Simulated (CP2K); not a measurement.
# GFN2-xTB run of InCl (SMILES [Cl][In])

What is the energy change on altering one bond length of InCl at GFN2-xTB? 

Program for the calculation: CP2K 2026.2.

3 further runs of the same task are left out: 3 set aside as unsound or not needed.

### 1 Starting point

The species is InCl (2 atoms), meant as a singlet with charge 0. As SMILES, `[Cl][In]`. The shape comes from GFN2-xTB, which is rough for such elements, and wasn't checked as a minimum.

Bond lengths: Cl1–In2 2.386 Å.

### 2 A single-point energy at GFN2-xTB

File mol.inp:

```
&GLOBAL
  PROJECT mol
  RUN_TYPE ENERGY
  PRINT_LEVEL MEDIUM
&END GLOBAL

&FORCE_EVAL
  METHOD QS
  &DFT
    &QS
      METHOD XTB
      EPS_DEFAULT 1.0E-10
      &XTB
        GFN_TYPE TBLITE
        &TBLITE
          METHOD GFN2
        &END TBLITE
        CHECK_ATOMIC_CHARGES F
      &END XTB
    &END QS
    &POISSON
      PERIODIC NONE
      POISSON_SOLVER ANALYTIC
    &END POISSON
    &SCF
      SCF_GUESS ATOMIC
      EPS_SCF 1.0E-07
      MAX_SCF 150
      ADDED_MOS 4
      &DIAGONALIZATION
        ALGORITHM STANDARD
      &END DIAGONALIZATION
      &MIXING
        METHOD DIRECT_P_MIXING
        ALPHA 0.4
      &END MIXING
      &SMEAR ON
        METHOD FERMI_DIRAC
        ELECTRONIC_TEMPERATURE [K] 300
      &END SMEAR
    &END SCF
    &PRINT
      &MOMENTS
        PERIODIC F
        REFERENCE COM
        MAX_MOMENT 1
      &END MOMENTS
      &MO ON
        ENERGIES T
        OCCUPATION_NUMBERS T
        NDIGITS 6
        &EACH
          QS_SCF 0
        &END EACH
        ADD_LAST NUMERIC
      &END MO
      &HIRSHFELD OFF
      &END HIRSHFELD
    &END PRINT
  &END DFT
  &SUBSYS
    &CELL
      ABC 10 10 12.4
      PERIODIC NONE
    &END CELL
    &COORD
      Cl     5.000000     5.000000     5.007170
      In     5.000000     5.000000     7.392830
    &END COORD
  &END SUBSYS
&END FORCE_EVAL
```

Run with:

```bash
$ OMP_NUM_THREADS=1 cp2k.psmp -i mol.inp -o mol.out
```

Log:

```text
CP2K| version string:                                       CP2K version 2026.2
[...]
 GLOBAL| Method name                                                        CP2K
[...]
 GLOBAL| Run type                                                         ENERGY
[...]
                             - Atoms:                                          2
[...]
                             - Spherical basis functions:                     18
[...]
 Number of electrons:                                                         10
[...]
  *** SCF run converged in    12 steps ***
[...]
  Fermi energy:                                                -0.22625437406941
[...]
 TB_DIPOLE| Moment [Debye]          0.00000000       0.00000000       4.54680563
 TB_DIPOLE| Derivative [a.u.]       0.00000000       0.00000000       0.00000000
[...]
 ENERGY| Total FORCE_EVAL ( QS ) energy [hartree]             -5.867009005361307
[...]
```

It took 1.1 s on 1 thread of Intel Xeon Platinum 8375C at 2.90GHz (Ice Lake), shared host; peak memory 0.19 GiB.

### 3 The distorted shape, same level

File calc.inp:

```
&FORCE_EVAL
 METHOD QUICKSTEP
 &DFT
  CHARGE 0
  MULTIPLICITY 1
  &QS
   METHOD XTB
   EPS_DEFAULT 1.0E-10
   &XTB
    GFN_TYPE TBLITE
    &TBLITE
     METHOD GFN2
    &END
    CHECK_ATOMIC_CHARGES F
   &END
  &END
  &POISSON
   PERIODIC NONE
   POISSON_SOLVER ANALYTIC
  &END
  # SCF settings
  &SCF
   SCF_GUESS ATOMIC
   EPS_SCF 1.0E-07
   MAX_SCF 150
   ADDED_MOS 4
   &DIAGONALIZATION
    ALGORITHM STANDARD
   &END
   &MIXING
    METHOD DIRECT_P_MIXING
    ALPHA 0.4
   &END
   &SMEAR ON
    METHOD FERMI_DIRAC
    ELECTRONIC_TEMPERATURE [K] 300
   &END
  &END
  &PRINT
   &MOMENTS
    PERIODIC F
    REFERENCE COM
    MAX_MOMENT 1
   &END
   &MO ON
    ENERGIES T
    OCCUPATION_NUMBERS T
    NDIGITS 6
    &EACH
     QS_SCF 0
    &END
    ADD_LAST NUMERIC
   &END
   &HIRSHFELD OFF
   &END
  &END
 &END
 # structure
 &SUBSYS
  &CELL
   ABC [angstrom] 10 10 12.1
   PERIODIC NONE
  &END
  &COORD
   Cl     5.000000     5.000000     4.976450
   In     5.000000     5.000000     7.123550
  &END
 &END
&END

&GLOBAL
 PROJECT calc
 RUN_TYPE ENERGY
 PRINT_LEVEL MEDIUM
&END
```

Run with:

```bash
$ OMP_NUM_THREADS=1 cp2k.psmp -i calc.inp -o calc.out
```

Log:

```text
CP2K| version string:                                       CP2K version 2026.2
[...]
 GLOBAL| Method name                                                        CP2K
[...]
 GLOBAL| Run type                                                         ENERGY
[...]
                             - Atoms:                                          2
[...]
                             - Spherical basis functions:                     18
[...]
 Number of electrons:                                                         10
[...]
  *** SCF run converged in    11 steps ***
[...]
  Fermi energy:                                                -0.20805657477493
[...]
 TB_DIPOLE| Moment [Debye]          0.00000000       0.00000000       3.36663111
 TB_DIPOLE| Derivative [a.u.]       0.00000000       0.00000000       0.00000000
[...]
 ENERGY| Total FORCE_EVAL ( QS ) energy [hartree]             -5.856224697134921
[...]
```

Wall time 1.1 s (1 thread of Intel Xeon Platinum 8375C at 2.90GHz (Ice Lake), shared host); peak memory 0.19 GiB.

### 4 Summary of results

At GFN2-xTB:

| quantity | value |
| --- | --- |
| first shape: total energy | -5.86701 Eh |
| first shape: dipole moment (from atomic charges alone) | 4.55 D |
| first shape: HOMO energy | -10.44 eV |
| first shape: LUMO energy | -5.22 eV |
| first shape: HOMO–LUMO gap | 5.22 eV |
| distorted shape: total energy | -5.85622 Eh |
| distorted shape: dipole moment (from atomic charges alone) | 3.37 D |
| distorted shape: HOMO energy | -10.42 eV |
| distorted shape: LUMO energy | -4.73 eV |
| distorted shape: HOMO–LUMO gap | 5.69 eV |
| energy change with the Cl1–In2 bond shortened from 2.386 to 2.147 Å | 0.293 eV |

**Reading.** With the Cl1–In2 bond shortened from 2.386 to 2.147 Å the energy rises by 0.29 eV (28.3 kJ/mol). The dipole (first shape) comes from point charges on the atoms alone, without atomic dipoles, so it is partial. The dipole (distorted shape) comes from point charges on the atoms alone, without atomic dipoles, so it is partial.
